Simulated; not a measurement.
# CHBClNSi with the probe Li+: a probe moved round a molecule

Aim: map the energy of CHBClNSi (SMILES C#[Si]N=BCl) with the probe Li+ over two coordinates, and find its wells, ridges and stiffness.

The runs use an electronic-structure code; RKS B3LYP-D4/def2-SVP.

## (1) Where the work starts

6 atoms, charge 0, spin multiplicity 1.

Atoms are counted from 1 here; the program's logs count them from 0.

Bond lengths: C1–Si2 1.668 Å, C1–H6 1.101 Å, Si2–N3 1.690 Å, N3–B4 1.274 Å, B4–Cl5 1.691 Å. Angles: Si2–C1–H6 137.1°, C1–Si2–N3 137.6°, Si2–N3–B4 171.5°, N3–B4–Cl5 179.5°.

Geometry (Å):

```
C    -0.60505   -1.35305    1.81404
Si    0.36424   -0.63688    0.66110
N     0.18693    0.46052   -0.61147
B     0.23914    1.26459   -1.59804
Cl    0.29503    2.33442   -2.90668
H    -0.48029   -2.06960    2.64105
```

This geometry comes from a loose relaxation at PBE in a small basis, which is not shown.

## (2) Relaxing the molecule

File input.yaml:

```yaml
crystal:
  periodic: [false, false, false]
  atoms:
    - { symbol: C, position_ang: [-0.605052, -1.353053, 1.814043] }
    - { symbol: Si, position_ang: [0.364239, -0.636879, 0.6611] }
    - { symbol: "N", position_ang: [0.186931, 0.460524, -0.611466] }
    - { symbol: B, position_ang: [0.239141, 1.264585, -1.598044] }
    - { symbol: Cl, position_ang: [0.29503, 2.334418, -2.906682] }
    - { symbol: H, position_ang: [-0.480289, -2.069597, 2.641049] }
basis:
  gaussian: { orbitals: def2-SVP }
hamiltonian:
  xc: { name: B3LYP }
  dispersion: d4
output:
  forces: true
relax:
  f_tol: 0.003
  max_steps: 120
```

Launch:

```sh
dft run input.yaml --threads 1 --pin off --max-ram 2560MiB --backend cpu --events-out ev --progress --plain --runs-dir out
```

Output (excerpt; [...] marks lines left out):

```text
Warning: RAYON_NUM_THREADS=1 ignored (pool sized by the plan → 1); use --threads N
[...]
Functional definition: B3LYP
[...]
881 factors; integrals over basis functions are off by at most 3.1e-4 eV
[...]
mean field -23609.71211120 eV, -867.6409168490 hartree, gradient 6.8e-5 eV, S^2 0.000000; 0 other end points of the search recorded, 0 dependent functions left out
[...]
reference -23609.71235002 eV, -867.6409256256 hartree; 25, 25 occupied and 58, 58 virtual orbitals, 881 factors
relax step   1: F+E_penalty+E_count = -23609.98482642 eV  Δ(F+E_penalty+E_count) = +0.000e0 eV  max|allowed force component| = 6.370e-1 eV/Å  Δτ_max = 0.0000 Å  (30 SCF iters, accepted)
[...]
relax step   7: F+E_penalty+E_count = -23609.99826927 eV  Δ(F+E_penalty+E_count) = -2.424e-5 eV  max|allowed force component| = 3.168e-3 eV/Å  Δτ_max = 0.0059 Å  (28 SCF iters, accepted)
[...]
relax step   8: F+E_penalty+E_count = -23609.99827016 eV  Δ(F+E_penalty+E_count) = -8.881e-7 eV  max|allowed force component| = 6.955e-4 eV/Å  Δτ_max = 0.0008 Å  (22 SCF iters, accepted)
881 factors; integrals over basis functions are off by at most 3.0e-4 eV
[...]
mean field -23609.72407769 eV, -867.6413566093 hartree, gradient 3.5e-5 eV, S^2 0.000000; 1 other end points of the search recorded, 0 dependent functions left out
[...]
reference -23609.72431632 eV, -867.6413653789 hartree; 25, 25 occupied and 58, 58 virtual orbitals, 881 factors
Total energy: -23609.99850879 eV, -867.6514417663 hartree
Atom 0 at    -0.577385    -1.340398     1.789972 Å, force     0.000344     0.000497    -0.000696 eV/Å
Atom 1 at     0.412663    -0.646635     0.658340 Å, force    -0.000299    -0.000390     0.000564 eV/Å
Atom 2 at     0.220805     0.448782    -0.607465 Å, force    -0.000063     0.000242    -0.000276 eV/Å
Atom 3 at     0.236364     1.251346    -1.581212 Å, force     0.000254    -0.000113     0.000058 eV/Å
Atom 4 at     0.250080     2.327514    -2.884800 Å, force    -0.000174     0.000045    -0.000001 eV/Å
Atom 5 at    -0.542526    -2.040610     2.625165 Å, force    -0.000063    -0.000281     0.000351 eV/Å
Dipole moment:     0.211030     0.354706    -0.490962 e Å
```

Wall time 33 s (1 thread of Arm Neoverse V2, shared host); peak memory 0.17 GiB.

Along the way:

```csv
step,energy from step 1 (eV),largest force component (eV/Å)
1,0.0000,0.6370
2,-0.0099,0.1879
3,-0.0120,0.0712
4,-0.0130,0.0507
5,-0.0134,0.0100
6,-0.0134,0.0085
7,-0.0134,0.0032
8,-0.0134,0.0007
```

Close pairs (by a distance rule), those that changed most:

```csv
bond,before (Å),after (Å),change (Å)
C1–Si2,1.668,1.656,-0.012
N3–B4,1.274,1.262,-0.012
C1–H6,1.101,1.090,-0.011
Si2–N3,1.690,1.685,-0.005
B4–Cl5,1.691,1.690,-0.001
```

## (3) The part Li+ alone, at the geometry typed

File input.yaml:

```yaml
crystal:
  periodic: [false, false, false]
  atoms:
    - { symbol: Li, position_ang: [0.0, 0.0, 0.0] }
total_charge: 1
basis:
  gaussian: { orbitals: def2-SVP }
hamiltonian:
  xc: { name: B3LYP }
```

Launch:

```sh
dft run input.yaml --threads 1 --pin off --max-ram 2560MiB --backend cpu --events-out ev --progress --plain --runs-dir out
```

Output:

```text
Warning: RAYON_NUM_THREADS=1 ignored (pool sized by the plan → 1); use --threads N
Engine: dft, aarch64-unknown-linux-gnu
[... 1 set-up line as earlier in the session ...]
  parameter a0 = 0.2
  parameter ax = 0.72
  parameter ac = 0.81
  exchange = (1 - a0 - ax)*slater_x + ax*b88_x + a0*exact_x
  correlation = (1 - ac)*vwn_rpa_c + ac*lyp_c
37 factors; integrals over basis functions are off by at most 3.2e-5 eV
mean field evaluation 1: about -198.1382 eV, gradient 1.2e-2 eV
mean field evaluation 2: about -198.1382 eV, gradient 1.2e-2 eV
mean field evaluation 4: about -198.1382 eV, gradient 1.4e-4 eV
mean field -198.13824186 eV, -7.2814460854 hartree, gradient 1.6e-6 eV, S^2 0.000000; 0 other end points of the search recorded, 0 dependent functions left out
reference -198.13832803 eV, -7.2814492521 hartree; 1, 1 occupied and 8, 8 virtual orbitals, 37 factors
Total energy: -198.13832803 eV, -7.2814492521 hartree
```

Wall time 0.12 s (1 thread of Arm Neoverse V2, shared host); peak memory 0.059 GiB.

## (4) The grid

The probe is moved over the molecule's main plane (x and y are the axes of that plane, centred on the molecule).

The axes are (1) x of the probe's Li atom: 27 values from −7.54 Å; (2) y of the probe's Li atom: 13 values from −3.48 Å.

Nothing else is relaxed (molecule and probe rigid). Energies count from molecule and probe far apart, each relaxed in its own basis (no counterpoise correction). Points are written as (first, second).

The probe Li+ moves over a plane: the molecule's main plane. The molecule is turned into the frame of its main axes, as the inputs below show.

Below, 2 of the grid's runs; all are launched alike.

## (5) Point (2.32 Å, 2.32 Å)

File input.yaml:

```yaml
crystal:
  periodic: [false, false, false]
  atoms:
    - { symbol: C, position_ang: [2.953292, 0.406303, 0.0] }
    - { symbol: Si, position_ang: [1.545509, -0.465615, 1.0e-06] }
    - { symbol: "N", position_ang: [-0.100348, -0.104832, -1.0e-06] }
    - { symbol: B, position_ang: [-1.357522, 0.004938, -1.0e-06] }
    - { symbol: Cl, position_ang: [-3.040931, 0.159206, 1.0e-06] }
    - { symbol: H, position_ang: [4.03422, 0.262584, -4.0e-06] }
    - { symbol: Li, position_ang: [2.32, 2.32, 0.0] }
total_charge: 1
basis:
  gaussian: { orbitals: def2-SVP }
hamiltonian:
  xc: { name: B3LYP }
  dispersion: d4
output:
  forces: true
```

Launch:

```sh
dft run input.yaml --threads 1 --pin off --max-ram 2560MiB --backend cpu --events-out ev --progress --plain --runs-dir out
```

Output (excerpt; [...] marks lines left out):

```text
Warning: RAYON_NUM_THREADS=1 ignored (pool sized by the plan → 1); use --threads N
[...]
[... 1 set-up line as earlier in the session ...]
[...]
938 factors; integrals over basis functions are off by at most 1.2e-3 eV
[...]
mean field -23809.68444365 eV, -874.9897645203 hartree, gradient 1.9e-5 eV, S^2 0.000000; 0 other end points of the search recorded, 0 dependent functions left out
[...]
reference -23809.68472859 eV, -874.9897749917 hartree; 26, 26 occupied and 66, 66 virtual orbitals, 938 factors
Total energy: -23809.99577133 eV, -875.0012056018 hartree
Atom 0 at     2.953292     0.406303     0.000000 Å, force    -0.049809     0.180674    -0.000006 eV/Å
Atom 1 at     1.545509    -0.465615     0.000001 Å, force    -1.029125     0.587993    -0.000005 eV/Å
Atom 2 at    -0.100348    -0.104832    -0.000001 Å, force     2.127096    -0.433605     0.000003 eV/Å
Atom 3 at    -1.357522     0.004938    -0.000001 Å, force    -1.813247    -0.036855     0.000005 eV/Å
Atom 4 at    -3.040931     0.159206     0.000001 Å, force     0.701567    -0.032822    -0.000003 eV/Å
Atom 5 at     4.034220     0.262584    -0.000004 Å, force     0.018027    -0.333112     0.000005 eV/Å
Atom 6 at     2.320000     2.320000     0.000000 Å, force     0.045490     0.067728     0.000001 eV/Å
Dipole moment:     1.037114     1.199156    -0.000001 e Å
```

Wall time 3.9 s (1 thread of Arm Neoverse V2, shared host); peak memory 0.17 GiB.

On the map this point reads −1.86 eV.

## (6) Point (5.22 Å, 2.32 Å)

Changes to input.yaml since step 5:

```diff
@@ -9,3 +9,3 @@
     - { symbol: H, position_ang: [4.03422, 0.262584, -4.0e-06] }
-    - { symbol: Li, position_ang: [2.32, 2.32, 0.0] }
+    - { symbol: Li, position_ang: [5.22, 2.32, 0.0] }
 total_charge: 1
```

Launch:

```sh
dft run input.yaml --threads 1 --pin off --max-ram 2560MiB --backend cpu --events-out ev --progress --plain --runs-dir out
```

Output (excerpt; [...] marks lines left out):

```text
Warning: RAYON_NUM_THREADS=1 ignored (pool sized by the plan → 1); use --threads N
[...]
[... 1 set-up line as earlier in the session ...]
[...]
938 factors; integrals over basis functions are off by at most 1.2e-3 eV
[...]
mean field -23808.61944689 eV, -874.9506266112 hartree, gradient 1.9e-5 eV, S^2 0.000000; 0 other end points of the search recorded, 0 dependent functions left out
[...]
reference -23808.61975641 eV, -874.9506379860 hartree; 26, 26 occupied and 66, 66 virtual orbitals, 938 factors
Total energy: -23808.99766547 eV, -874.9645258879 hartree
Atom 0 at     2.953292     0.406303     0.000000 Å, force     0.203368     0.478034    -0.000003 eV/Å
Atom 1 at     1.545509    -0.465615     0.000001 Å, force    -0.607032     0.850806    -0.000002 eV/Å
Atom 2 at    -0.100348    -0.104832    -0.000001 Å, force     1.503439    -0.454242     0.000001 eV/Å
Atom 3 at    -1.357522     0.004938    -0.000001 Å, force    -1.111908     0.016951     0.000004 eV/Å
Atom 4 at    -3.040931     0.159206     0.000001 Å, force     0.466762    -0.022869    -0.000003 eV/Å
Atom 5 at     4.034220     0.262584    -0.000004 Å, force     0.118805    -0.584434    -0.000000 eV/Å
Atom 6 at     5.220000     2.320000     0.000000 Å, force    -0.573433    -0.284246     0.000002 eV/Å
Dipole moment:     3.671365     1.587046    -0.000001 e Å
```

It took 3.9 s on 1 thread of Arm Neoverse V2, shared host; peak memory 0.17 GiB.

On the map this point reads −0.86 eV.

## (7) Energy over the grid

256 points were computed, and 95 have no value (skipped by design, atoms too close, or no result). Energies in eV, from molecule and probe far apart, each relaxed in its own basis (no counterpoise correction); the table lists every other line.

```tsv
y of the probe's Li atom (Å) ↓, x of the probe's Li atom (Å) →	−7.54	−6.38	−5.22	−4.06	−2.90	−1.74	−0.58	0.58	1.74	2.90	4.06	5.22	6.38	7.54
3.48	0.09	0.07	−0.01	−0.15	−0.23	−0.27	−0.41	−0.67	−1.00	−1.14	−0.89	−0.52	−0.28	−0.17
2.90	0.10	0.06	−0.07	−0.28	−0.33	−0.41	−0.64	−1.00	−1.46	−1.57	−1.26	−0.69	−0.34	−0.19
2.32	0.10	0.05	−0.15	−0.32	−0.26	−0.33	−0.67	−1.16	−1.72	−1.82	−1.51	−0.86	−0.39	−0.20
1.74	0.10	0.03	−0.14	0.32	–	0.62	−0.31	−1.22	−1.30	–	−1.11	−0.89	−0.44	−0.22
1.16	0.10	0.03	−0.12	–	–	–	–	–	–	–	–	−0.71	−0.47	−0.23
0.58	0.11	0.02	−0.05	–	–	–	–	–	–	–	–	–	−0.49	−0.23
0.00	0.11	0.01	−0.03	–	–	–	–	–	–	–	–	–	−0.50	−0.23
−0.58	0.11	0.01	−0.12	–	–	–	–	–	–	–	–	−0.56	−0.49	−0.22
−1.16	0.11	0.02	−0.18	–	–	–	–	–	–	–	−0.79	−0.81	−0.45	−0.21
−1.74	0.11	0.03	−0.19	−0.22	0.39	0.42	0.20	–	–	–	−1.23	−0.85	−0.39	−0.19
−2.32	0.11	0.06	−0.12	−0.28	−0.25	−0.24	−0.57	−0.17	–	−0.93	−1.17	−0.70	−0.33	−0.17
−2.90	0.11	0.08	−0.03	−0.18	−0.24	−0.33	−0.57	−0.61	−0.75	−1.04	−0.93	−0.53	−0.26	−0.15
−3.48	0.10	0.09	0.04	−0.04	−0.09	−0.16	−0.36	−0.62	−0.80	−0.88	−0.66	−0.38	−0.21	−0.13
```

On the same grid, charge on the probe (e):

| y of the probe's Li atom (Å) ↓, x of the probe's Li atom (Å) → | −7.54 | −6.38 | −5.22 | −4.06 | −2.90 | −1.74 | −0.58 | 0.58 | 1.74 | 2.90 | 4.06 | 5.22 | 6.38 | 7.54 |
| --- | --- | --- | --- | --- | --- | --- | --- | --- | --- | --- | --- | --- | --- | --- |
| 3.48 | 1.00 | 0.99 | 0.97 | 0.94 | 0.93 | 0.94 | 0.95 | 0.92 | 0.88 | 0.86 | 0.89 | 0.95 | 0.99 | 1.00 |
| 2.90 | 1.00 | 0.99 | 0.95 | 0.90 | 0.88 | 0.89 | 0.90 | 0.86 | 0.82 | 0.81 | 0.84 | 0.92 | 0.98 | 1.00 |
| 2.32 | 1.00 | 0.98 | 0.92 | 0.87 | 0.84 | 0.84 | 0.83 | 0.79 | 0.78 | 0.80 | 0.81 | 0.89 | 0.98 | 1.00 |
| 1.74 | 1.00 | 0.97 | 0.90 | 0.84 | – | 0.81 | 0.81 | 0.76 | 0.74 | – | 0.75 | 0.87 | 0.97 | 1.00 |
| 1.16 | 0.99 | 0.97 | 0.89 | – | – | – | – | – | – | – | – | 0.86 | 0.96 | 0.99 |
| 0.58 | 0.99 | 0.96 | 0.88 | – | – | – | – | – | – | – | – | – | 0.96 | 0.99 |
| 0.00 | 0.99 | 0.96 | 0.87 | – | – | – | – | – | – | – | – | – | 0.95 | 0.99 |
| −0.58 | 0.99 | 0.96 | 0.88 | – | – | – | – | – | – | – | – | 0.86 | 0.94 | 0.99 |
| −1.16 | 0.99 | 0.96 | 0.89 | – | – | – | – | – | – | – | 0.71 | 0.83 | 0.94 | 0.99 |
| −1.74 | 0.99 | 0.97 | 0.90 | 0.85 | 0.81 | 0.80 | 0.79 | – | – | – | 0.72 | 0.84 | 0.94 | 0.99 |
| −2.32 | 1.00 | 0.98 | 0.93 | 0.87 | 0.84 | 0.82 | 0.78 | 0.80 | – | 0.76 | 0.76 | 0.87 | 0.96 | 0.99 |
| −2.90 | 1.00 | 0.99 | 0.96 | 0.92 | 0.90 | 0.89 | 0.84 | 0.81 | 0.80 | 0.77 | 0.81 | 0.91 | 0.97 | 0.99 |
| −3.48 | 1.00 | 0.99 | 0.98 | 0.96 | 0.95 | 0.94 | 0.90 | 0.84 | 0.81 | 0.81 | 0.87 | 0.94 | 0.98 | 1.00 |

The largest force on an atom (eV/Å) at each point:

| y of the probe's Li atom (Å) ↓, x of the probe's Li atom (Å) → | −7.54 | −6.38 | −5.22 | −4.06 | −2.90 | −1.74 | −0.58 | 0.58 | 1.74 | 2.90 | 4.06 | 5.22 | 6.38 | 7.54 |
| --- | --- | --- | --- | --- | --- | --- | --- | --- | --- | --- | --- | --- | --- | --- |
| 3.48 | 0.62 | 0.80 | 1.03 | 1.23 | 1.16 | 0.90 | 0.73 | 0.83 | 1.03 | 1.38 | 1.35 | 1.05 | 0.76 | 0.57 |
| 2.90 | 0.69 | 0.93 | 1.29 | 1.65 | 1.63 | 1.19 | 1.08 | 1.23 | 1.39 | 1.83 | 1.74 | 1.30 | 0.88 | 0.64 |
| 2.32 | 0.76 | 1.07 | 1.58 | 2.17 | 2.14 | 1.57 | 1.53 | 1.81 | 1.91 | 2.33 | 2.18 | 1.57 | 1.01 | 0.70 |
| 1.74 | 0.82 | 1.21 | 1.89 | 3.50 | – | 4.35 | 3.44 | 2.48 | 2.88 | – | 2.98 | 1.85 | 1.14 | 0.75 |
| 1.16 | 0.87 | 1.32 | 2.13 | – | – | – | – | – | – | – | – | 2.09 | 1.25 | 0.80 |
| 0.58 | 0.90 | 1.39 | 2.25 | – | – | – | – | – | – | – | – | – | 1.33 | 0.83 |
| 0.00 | 0.90 | 1.39 | 2.28 | – | – | – | – | – | – | – | – | – | 1.36 | 0.85 |
| −0.58 | 0.88 | 1.35 | 2.21 | – | – | – | – | – | – | – | – | 2.11 | 1.33 | 0.83 |
| −1.16 | 0.84 | 1.25 | 2.01 | – | – | – | – | – | – | – | 2.68 | 1.94 | 1.25 | 0.80 |
| −1.74 | 0.78 | 1.12 | 1.71 | 2.39 | 3.47 | 4.30 | 4.11 | – | – | – | 2.31 | 1.73 | 1.14 | 0.75 |
| −2.32 | 0.71 | 0.98 | 1.39 | 1.85 | 1.71 | 1.34 | 1.82 | 2.37 | – | 3.25 | 1.95 | 1.49 | 1.01 | 0.69 |
| −2.90 | 0.63 | 0.83 | 1.11 | 1.36 | 1.20 | 0.94 | 1.27 | 1.50 | 2.02 | 1.92 | 1.61 | 1.25 | 0.87 | 0.62 |
| −3.48 | 0.56 | 0.70 | 0.87 | 0.99 | 0.90 | 0.68 | 0.78 | 1.05 | 1.58 | 1.41 | 1.30 | 1.02 | 0.74 | 0.56 |

## (8) Outcome

| quantity | value |
| --- | --- |
| lowest point | (2.32 Å, 2.32 Å) [nearest 1 C at 2.02 Å], −1.86 eV |
| highest computed point (blank points may lie higher) | (−1.74 Å, 1.74 Å), 2.48 eV above the lowest |
| charge on the probe (e) | 0.67 at (3.48 Å, −1.16 Å) to 1.00 at (−7.54 Å, −3.48 Å); 0.80 at the lowest point |
| largest force on an atom (eV/Å) | 0.55 at (−1.16 Å, −3.48 Å) to 6.13 at (3.48 Å, −1.16 Å); 2.17 at the lowest point |
| time for the whole task | 18 min on 1 thread, shared host |

What this shows: The lowest computed point is at (2.32 Å, 2.32 Å) [nearest 1 C at 2.02 Å], −1.86 eV from molecule and probe far apart, each relaxed in its own basis (no counterpoise correction). The grid is coarse, so the lowest point of the scanned range may lie between grid points; coordinates that were held can hide deeper minima. The highest computed point, (−1.74 Å, 1.74 Å) [nearest 1 B at 1.78 Å], lies 2.48 eV above the lowest. Between some neighbouring points the energy changes steeply, from close contacts of the rigid frames or a change of state; the map doesn't tell which. No counterpoise correction was made, so wells between separate parts tend to come out somewhat too deep.
